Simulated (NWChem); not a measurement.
# bromotrifluoromethane (CBrF₃); SMILES FC(F)(F)Br

All runs: NWChem. Pople sets run with spherical d functions. STO-3G and 3-21G are far too small for this property and stand as cheap habits. Structure relaxed at the PBE-D3(BJ)/def2-SVP level. Vertical excitations in the gas phase; the lowest state need not have the same character in each row.

### Question
Taking Hartree-Fock/aug-cc-pVDZ, CIS as the yardstick, which of these has the fewest basis functions while keeping “lowest excitation, singlet (eV)” within 0.05 eV of it: Hartree-Fock/3-21G, CIS; Hartree-Fock/6-31G*, CIS; Hartree-Fock/def2-SVP, CIS?

### Answer
none of them.
```
level                          basis functions  lowest excitation, singlet (eV)  relative time (rough)
-----------------------------  ---------------  -------------------------------  ---------------------
Hartree-Fock/3-21G, CIS                     58                             7.16                      1
Hartree-Fock/6-31G*, CIS                    88                             6.96                      7
Hartree-Fock/def2-SVP, CIS                  88                             7.16                      5
Hartree-Fock/aug-cc-pVDZ, CIS              128                             6.84                     70
```

The yardstick is one finite set, not the basis-set limit.
